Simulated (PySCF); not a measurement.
# C₅H₉NS: runs on many settings

Aim: see how C₅H₉NS (`CCSCCC#N`) answers to the choice of functional, basis, grid and SCF options.

The runs use PySCF 2.14.0, with density-fitted response routines of our own; the level of theory stands in each step. All values are computed, except where a source is named. Atoms are numbered from 0 throughout.

## (1) The starting structure

16 atoms, charge 0, multiplicity 1; geometry from: GFN2-xTB.

Bonds of the start (Å): C0–C1 1.52, C1–S2 1.83, S2–C3 1.83, C3–C4 1.53, C4–C5 1.44, C5–N6 1.14, C0–H7 1.09, C0–H8 1.09, C0–H9 1.09, C1–H10 1.09, C1–H11 1.09, C3–H12 1.09, C3–H13 1.09, C4–H14 1.09, C4–H15 1.09.

## (2) Nuclear shieldings: PBE0/pcSseg-1

Job settings and geometry (Å):

```
{"job": {"kind": "nmr", "xc": "PBE0", "basis": "pcSseg-1"}, "charge": 0, "multiplicity": 1}
C     -1.890015     0.778648    -0.254856
C     -1.788050    -0.724631    -0.428381
S     -0.208255    -1.273859    -1.160758
C      0.968003    -0.889401     0.184164
C      1.754001     0.391290    -0.104807
C      2.616350     0.708997     1.004395
N      3.281411     0.947009     1.902911
H     -2.898185     1.042791     0.058706
H     -1.677506     1.282734    -1.195190
H     -1.197297     1.136837     0.504204
H     -2.538858    -1.083532    -1.131799
H     -1.911761    -1.250293     0.519256
H      0.401064    -0.808479     1.110771
H      1.646003    -1.739833     0.256047
H      1.074372     1.231410    -0.271696
H      2.361124     0.259257    -1.004377
```

Method: GIAO PBE0/pcSseg-1 NMR shielding, non-relativistic, gas phase.

Started as:

```bash
> OMP_NUM_THREADS=1 python probes_run.py task.json out
```

The driver reads the jobs from task.json and runs them one after another.

Output:

```text
coarse grid: 13696 points
cycle   1  E = -648.2838022512  dE =  6.874e-01  |g| = 4.612e-01  |ddm| = 3.571e+00
cycle   2  E = -648.1581996066  dE =  1.256e-01  |g| = 8.983e-01  |ddm| = 1.184e+00
cycle   3  E = -648.3357093711  dE = -1.775e-01  |g| = 1.291e-01  |ddm| = 7.470e-01
cycle   4  E = -648.3394156787  dE = -3.706e-03  |g| = 3.607e-02  |ddm| = 1.153e-01
cycle   5  E = -648.3396975117  dE = -2.818e-04  |g| = 9.473e-03  |ddm| = 3.963e-02
cycle   6  E = -648.3397205988  dE = -2.309e-05  |g| = 2.231e-03  |ddm| = 1.425e-02
cycle   7  E = -648.3397215227  dE = -9.239e-07  |g| = 7.267e-04  |ddm| = 2.528e-03
final grid: 127128 points
cycle   8  E = -648.3838420880  dE = -4.081e-05  |g| = 8.915e-03  |ddm| = 2.966e-02
cycle   9  E = -648.3838317220  dE =  1.037e-05  |g| = 1.098e-02  |ddm| = 1.674e-02
cycle  10  E = -648.3838616789  dE = -2.996e-05  |g| = 9.427e-04  |ddm| = 1.043e-02
cycle  11  E = -648.3838618528  dE = -1.740e-07  |g| = 4.652e-04  |ddm| = 1.255e-03
cycle  12  E = -648.3838618931  dE = -4.030e-08  |g| = 1.579e-04  |ddm| = 3.794e-04
cycle  13  E = -648.3838618985  dE = -5.361e-09  |g| = 3.360e-05  |ddm| = 1.232e-04
cycle  14  E = -648.3838618988  dE = -2.622e-10  |g| = 5.916e-06  |ddm| = 3.725e-05
converged SCF energy = -648.3838618988

GIAO shielding tensors (ppm)
atom      isotropic    diamagn.    paramagn.     s11        s22        s33       span
  0 C      167.621     248.822     -81.201    146.715    170.511    185.637     38.922
  1 C      149.541     250.044    -100.503    136.613    141.722    170.288     33.675
  2 S      475.429    1056.805    -581.376    368.833    418.238    639.217    270.384
  3 C      149.533     250.913    -101.380    126.823    148.235    173.541     46.718
  4 C      163.979     247.938     -83.959    142.986    160.629    188.321     45.334
  5 C       64.633     258.895    -194.262    -52.335    -48.200    294.434    346.769
  6 N      -30.905     339.176    -370.080   -197.934   -193.182    298.403    496.337
  7 H       30.201      28.532       1.669     25.212     27.102     38.289     13.077
  8 H       30.581      30.070       0.510     27.023     28.833     35.886      8.863
  9 H       30.437      32.002      -1.564     25.894     30.953     34.465      8.570
 10 H       29.284      29.718      -0.434     23.231     27.647     36.976     13.745
 11 H       29.004      30.924      -1.920     23.454     28.369     35.189     11.735
 12 H       29.527      32.804      -3.277     25.286     29.820     33.475      8.189
 13 H       28.548      30.663      -2.116     22.339     28.726     34.578     12.239
 14 H       29.375      30.079      -0.704     24.352     30.367     33.406      9.054
 15 H       29.320      27.495       1.825     24.320     29.281     34.358     10.038
```

Run time: 11 s. Hardware: 1 thread of AMD EPYC 9R45, shared host; peak memory 0.77 GiB.

The references, computed at this level on geometries of the same kind, shield at (ppm): 1H TMS 31.72, 13C TMS 186.9, 15N NH3 267.7, 33S CS2 504. Their shielding less the atom's gives the shift. The references are single molecules in the gas phase, so shifts against H2O, NH3, PH3, H3PO4 or CFCl3 are not on the usual liquid scales and can be off by tens of ppm. Atoms listed in one row are averaged.

```
     atoms                            environment  σ (ppm)  δ (ppm)  δ scaled to CDCl3
        C5                         nitrile carbon     64.6    122.3              117.4
        C3                    sp3 CH2 bonded to S    149.5     37.4               30.2
        C1                    sp3 CH2 bonded to S    149.5     37.4               30.2
        C4                 sp3 CH2 α to a nitrile    164.0     22.9               20.5
        C0                          methyl carbon    167.6     19.3               16.9
  H12, H13     hydrogen on an sp3 CH2 bonded to S    29.04     2.68               2.63
  H10, H11     hydrogen on an sp3 CH2 bonded to S    29.14     2.57               2.53
  H14, H15  hydrogen on an sp3 CH2 α to a nitrile    29.35     2.37               2.34
H7, H8, H9            hydrogen on a methyl carbon    30.41     1.31               1.34
        S2                         sulfide sulfur      475       28                  –
        N6                       nitrile nitrogen    -30.9    298.6                  –
```

The scaled column applies a straight-line fit of computed shieldings to shifts measured in CDCl3, with any fitted terms for Cl, Br or S neighbours (root-mean-square error 0.16 ppm for H, 1.9 ppm for C).

Charges from the same density, by scheme (e):

```
atoms  Mulliken    IAO  Hirshfeld  ESP fit
   C0     -0.27  -0.42      -0.12    -0.11
   C1     -0.37  -0.33      -0.07    -0.11
   S2     -0.01   0.06       0.00    -0.30
   C3     -0.36  -0.33      -0.06    -0.06
   C4     -0.18  -0.30      -0.05     0.05
   C5      0.04   0.14       0.08     0.27
   N6     -0.24  -0.25      -0.23    -0.45
```

Mayer bond orders: C0–C1 1.02, C1–S2 1.01, S2–C3 1.01, C3–C4 0.98, C4–C5 1.01, C5–N6 3.06.

## (3) Ultraviolet spectrum: PBE0/def2-SVPD

Same as in step 2 but for these lines:

```diff
@@ -1,2 +1,2 @@
-{"job": {"kind": "nmr", "xc": "PBE0", "basis": "pcSseg-1"}, "charge": 0, "multiplicity": 1}
+{"job": {"kind": "uv", "xc": "PBE0", "basis": "def2-SVPD", "nstates": 6, "ntriplets": 2}, "charge": 0, "multiplicity": 1}
 C     -1.890015     0.778648    -0.254856
```

With the program's defaults for keys left out, this is: TDDFT PBE0/def2-SVPD, vertical, gas phase, core orbitals frozen in the response.

Output:

```text
coarse grid: 13696 points
cycle   1  E = -648.0185487661  dE =  6.312e-01  |g| = 4.422e-01  |ddm| = 5.394e+00
cycle   2  E = -647.8937821278  dE =  1.248e-01  |g| = 8.805e-01  |ddm| = 1.713e+00
cycle   3  E = -648.0679883715  dE = -1.742e-01  |g| = 1.198e-01  |ddm| = 1.096e+00
cycle   4  E = -648.0712946996  dE = -3.306e-03  |g| = 3.384e-02  |ddm| = 1.740e-01
cycle   5  E = -648.0715507896  dE = -2.561e-04  |g| = 9.284e-03  |ddm| = 6.472e-02
cycle   6  E = -648.0715749266  dE = -2.414e-05  |g| = 1.937e-03  |ddm| = 2.232e-02
cycle   7  E = -648.0715757887  dE = -8.620e-07  |g| = 6.415e-04  |ddm| = 4.009e-03
final grid: 127128 points
cycle   8  E = -648.1420734410  dE = -4.931e-05  |g| = 8.761e-03  |ddm| = 1.207e-01
cycle   9  E = -648.1420635914  dE =  9.850e-06  |g| = 1.065e-02  |ddm| = 3.090e-02
cycle  10  E = -648.1420931208  dE = -2.953e-05  |g| = 9.085e-04  |ddm| = 1.671e-02
cycle  11  E = -648.1420933212  dE = -2.004e-07  |g| = 3.842e-04  |ddm| = 2.253e-03
cycle  12  E = -648.1420933445  dE = -2.331e-08  |g| = 2.015e-04  |ddm| = 5.932e-04
cycle  13  E = -648.1420933535  dE = -8.925e-09  |g| = 3.862e-05  |ddm| = 2.758e-04
cycle  14  E = -648.1420933538  dE = -3.544e-10  |g| = 6.574e-06  |ddm| = 7.727e-05
converged SCF energy = -648.1420933538

Static polarisability (au): isotropic 85.484, principal 70.249 79.754 106.449

Singlet excitations
state   eV       nm        f      main configurations
  1   5.4183    228.8   0.00012   H->L 0.85, H->L+1 0.09
  2   6.0871    203.7   0.02337   H->L+1 0.85, H->L 0.10
  3   6.2091    199.7   0.01360   H->L+2 0.91
  4   6.6759    185.7   0.02317   H->L+3 0.65, H->L+4 0.31
  5   6.8050    182.2   0.00275   H->L+4 0.43, H->L+5 0.39, H->L+3 0.10
  6   6.8761    180.3   0.03862   H->L+5 0.55, H->L+4 0.22, H->L+3 0.21

Triplet excitations (Tamm-Dancoff, eV): 4.9925 5.4827
```

Wall time 15 s (1 thread of AMD EPYC 9R45, shared host); peak memory 0.86 GiB.

Frontier orbitals and where they lie:

```
orbital     eV                      atoms
 HOMO−3  -9.64   N6 42 %, C5 31 %, C4 6 %
 HOMO−2  -9.52  N6 42 %, C5 30 %, C4 10 %
 HOMO−1  -9.01  S2 53 %, C1 13 %, C3 12 %
   HOMO  -6.83    S2 70 %, C1 9 %, C3 8 %
   LUMO   0.04   S2 36 %, C5 11 %, C4 9 %
 LUMO+1   0.35   S2 25 %, C0 13 %, C1 9 %
 LUMO+2   0.57  S2 27 %, N6 13 %, C5 12 %
```

With each of the 6 states as a Gaussian band of 0.4 eV half-width at 1/e, the curve within the window shown has maxima at 183 nm (ε 2,600) L/(mol cm). Beyond the last state computed it falls off for lack of states. The curve at chosen wavelengths:

(nm, ε (L/mol/cm)): (173, 1137), (176, 1754), (180, 2401), (183, 2582), (186, 2502), (190, 2205), (193, 2002), (197, 1844), (200, 1760), (203, 1641), (207, 1380), (210, 1124), (213, 855), (217, 536), (220, 352), (223, 219), (227, 108), (230, 61), (233, 34), (237, 16), (240, 9), (244, 4), (247, 3), (250, 2), (254, 1), (257, 1)

Further results of this job:

```
           property  computed
  dipole moment (D)      3.60
polarisability (Å³)     12.67
 HOMO–LUMO gap (eV)      6.87
      −ε(HOMO) (eV)      6.83
```

## (4) NMR shieldings: revPBE/6-31G*

Same as in step 3 but for these lines:

```diff
@@ -1,2 +1,2 @@
-{"job": {"kind": "uv", "xc": "PBE0", "basis": "def2-SVPD", "nstates": 6, "ntriplets": 2}, "charge": 0, "multiplicity": 1}
+{"job": {"kind": "nmr", "xc": "revPBE", "basis": "6-31G*", "pop": false}, "charge": 0, "multiplicity": 1}
 C     -1.890015     0.778648    -0.254856
```

Level: GIAO revPBE/6-31G* NMR shielding, non-relativistic, gas phase.

Output:

```text
coarse grid: 13696 points
cycle   1  E = -648.7095450334  dE =  5.372e-01  |g| = 5.693e-01  |ddm| = 3.938e+00
cycle   2  E = -648.4530227616  dE =  2.565e-01  |g| = 1.177e+00  |ddm| = 1.816e+00
cycle   3  E = -648.7612415086  dE = -3.082e-01  |g| = 3.919e-01  |ddm| = 1.297e+00
cycle   4  E = -648.7970543427  dE = -3.581e-02  |g| = 5.672e-02  |ddm| = 3.423e-01
cycle   5  E = -648.7977672414  dE = -7.129e-04  |g| = 2.211e-02  |ddm| = 1.075e-01
cycle   6  E = -648.7979025656  dE = -1.353e-04  |g| = 6.041e-03  |ddm| = 3.631e-02
cycle   7  E = -648.7979116537  dE = -9.088e-06  |g| = 1.343e-03  |ddm| = 7.341e-03
final grid: 127128 points
cycle   8  E = -648.7002063221  dE = -2.127e-05  |g| = 1.673e-02  |ddm| = 4.121e-02
cycle   9  E = -648.7000727094  dE =  1.336e-04  |g| = 2.769e-02  |ddm| = 4.848e-02
cycle  10  E = -648.7002786075  dE = -2.059e-04  |g| = 3.401e-03  |ddm| = 3.355e-02
cycle  11  E = -648.7002808587  dE = -2.251e-06  |g| = 1.656e-03  |ddm| = 4.345e-03
cycle  12  E = -648.7002814774  dE = -6.187e-07  |g| = 2.600e-04  |ddm| = 1.478e-03
cycle  13  E = -648.7002814929  dE = -1.549e-08  |g| = 5.273e-05  |ddm| = 2.613e-04
cycle  14  E = -648.7002814936  dE = -6.999e-10  |g| = 9.374e-06  |ddm| = 6.862e-05
converged SCF energy = -648.7002814936

GIAO shielding tensors (ppm)
atom      isotropic    diamagn.    paramagn.     s11        s22        s33       span
  0 C      173.432     248.898     -75.466    154.801    175.004    190.490     35.688
  1 C      156.245     246.490     -90.245    144.054    148.705    175.977     31.923
  2 S      493.958    1055.580    -561.622    402.661    430.144    649.070    246.409
  3 C      155.918     249.509     -93.591    133.899    154.994    178.860     44.961
  4 C      169.457     250.131     -80.674    149.364    166.137    192.870     43.505
  5 C       91.118     254.612    -163.494    -10.445     -6.775    290.575    301.020
  6 N       14.758     343.327    -328.568   -130.584   -126.065    300.924    431.509
  7 H       31.007      29.828       1.179     26.256     28.506     38.260     12.003
  8 H       31.225      30.353       0.872     27.935     29.709     36.030      8.095
  9 H       31.079      31.937      -0.857     26.717     31.815     34.707      7.990
 10 H       29.977      29.504       0.473     24.175     28.632     37.124     12.949
 11 H       29.576      30.270      -0.694     24.179     29.323     35.226     11.047
 12 H       29.992      32.568      -2.576     25.866     30.386     33.723      7.856
 13 H       29.289      30.191      -0.902     23.342     29.542     34.984     11.642
 14 H       29.987      30.514      -0.527     25.149     31.350     33.461      8.312
 15 H       30.028      28.028       2.000     25.309     30.316     34.458      9.149
```

Wall time 11 s (1 thread of AMD EPYC 9R45, shared host); peak memory 0.53 GiB.

Key values: δ C5 101.1, C3 36.3, C1 36.0, C4 22.8, H12 2.81, H10 2.67 ppm (means over like atoms).

## (5) Nuclear shieldings: B3LYP/STO-3G

Same as in step 4 but for these lines:

```diff
@@ -1,2 +1,2 @@
-{"job": {"kind": "nmr", "xc": "revPBE", "basis": "6-31G*", "pop": false}, "charge": 0, "multiplicity": 1}
+{"job": {"kind": "nmr", "xc": "B3LYP", "basis": "STO-3G", "pop": true, "scf": {"damp": 0.1}, "grid": 3}, "charge": 0, "multiplicity": 1}
 C     -1.890015     0.778648    -0.254856
```

With the program's defaults for keys left out, this is: GIAO B3LYP/STO-3G NMR shielding, non-relativistic, gas phase.

Output:

```text
damping 0.10 in the first 6 cycles
final grid: 191648 points
cycle   1  E = -641.2952505486  dE =  6.067e-01  |g| = 5.236e-01  |ddm| = 5.185e+00
cycle   2  E = -641.0862226503  dE =  2.090e-01  |g| = 1.034e+00  |ddm| = 1.591e+00
cycle   3  E = -640.5875855081  dE =  4.986e-01  |g| = 1.536e+00  |ddm| = 2.638e+00
cycle   4  E = -638.2969682962  dE =  2.291e+00  |g| = 3.138e+00  |ddm| = 5.953e+00
cycle   5  E = -638.7814680904  dE = -4.845e-01  |g| = 2.330e+00  |ddm| = 6.813e+00
cycle   6  E = -632.5617448254  dE =  6.220e+00  |g| = 3.949e+00  |ddm| = 9.651e+00
cycle   7  E = -626.3461751485  dE =  6.216e+00  |g| = 4.220e+00  |ddm| = 1.270e+01
cycle   8  E = -621.1338933196  dE =  5.212e+00  |g| = 4.844e+00  |ddm| = 1.317e+01
cycle   9  E = -640.8456573498  dE = -1.971e+01  |g| = 1.199e+00  |ddm| = 1.024e+01
cycle  10  E = -640.5175245638  dE =  3.281e-01  |g| = 1.305e+00  |ddm| = 2.540e+00
cycle  11  E = -641.3272528030  dE = -8.097e-01  |g| = 4.052e-01  |ddm| = 2.745e+00
cycle  12  E = -641.3594451757  dE = -3.219e-02  |g| = 2.481e-01  |ddm| = 6.376e-01
cycle  13  E = -641.3682756966  dE = -8.831e-03  |g| = 1.982e-01  |ddm| = 3.528e-01
cycle  14  E = -641.3774221713  dE = -9.146e-03  |g| = 7.356e-02  |ddm| = 1.402e-01
cycle  15  E = -641.3789703101  dE = -1.548e-03  |g| = 2.069e-02  |ddm| = 8.397e-02
cycle  16  E = -641.3791022562  dE = -1.319e-04  |g| = 3.101e-03  |ddm| = 3.078e-02
cycle  17  E = -641.3791053362  dE = -3.080e-06  |g| = 3.129e-04  |ddm| = 4.532e-03
cycle  18  E = -641.3791053663  dE = -3.013e-08  |g| = 1.000e-04  |ddm| = 5.553e-04
cycle  19  E = -641.3791053691  dE = -2.743e-09  |g| = 2.998e-05  |ddm| = 1.660e-04
cycle  20  E = -641.3791053694  dE = -3.108e-10  |g| = 1.611e-06  |ddm| = 4.955e-05
converged SCF energy = -641.3791053694

GIAO shielding tensors (ppm)
atom      isotropic    diamagn.    paramagn.     s11        s22        s33       span
  0 C      214.325     245.493     -31.167    205.385    211.048    226.543     21.158
  1 C      200.348     245.383     -45.034    185.436    197.131    218.479     33.044
  2 S      643.257    1043.220    -399.962    578.315    615.370    736.087    157.771
  3 C      199.040     248.031     -48.991    179.571    199.324    218.226     38.655
  4 C      210.219     244.132     -33.913    196.699    208.054    225.905     29.206
  5 C      145.577     264.952    -119.375     71.759     72.697    292.275    220.516
  6 N       75.439     320.268    -244.828    -44.740    -40.789    311.847    356.587
  7 H       32.030      29.926       2.104     26.594     28.292     41.205     14.611
  8 H       32.175      31.555       0.619     27.661     29.708     39.156     11.495
  9 H       32.244      33.974      -1.731     26.332     32.320     38.079     11.747
 10 H       31.797      29.794       2.003     25.502     29.103     40.786     15.284
 11 H       31.978      31.901       0.077     27.182     29.782     38.970     11.787
 12 H       31.822      34.789      -2.967     26.480     32.376     36.609     10.129
 13 H       31.337      31.015       0.322     25.142     30.077     38.793     13.651
 14 H       31.051      32.341      -1.290     24.624     31.625     36.904     12.281
 15 H       31.006      29.208       1.798     24.831     30.127     38.059     13.229
```

Wall time 4.6 s (1 thread of AMD EPYC 9R45, shared host); peak memory 0.49 GiB.

Key values: δ C5 88.1, C3 34.6, C1 33.3, C4 23.4, H14 2.10, H12 1.55 ppm (means over like atoms).

(Continued in part 2 of 2.)
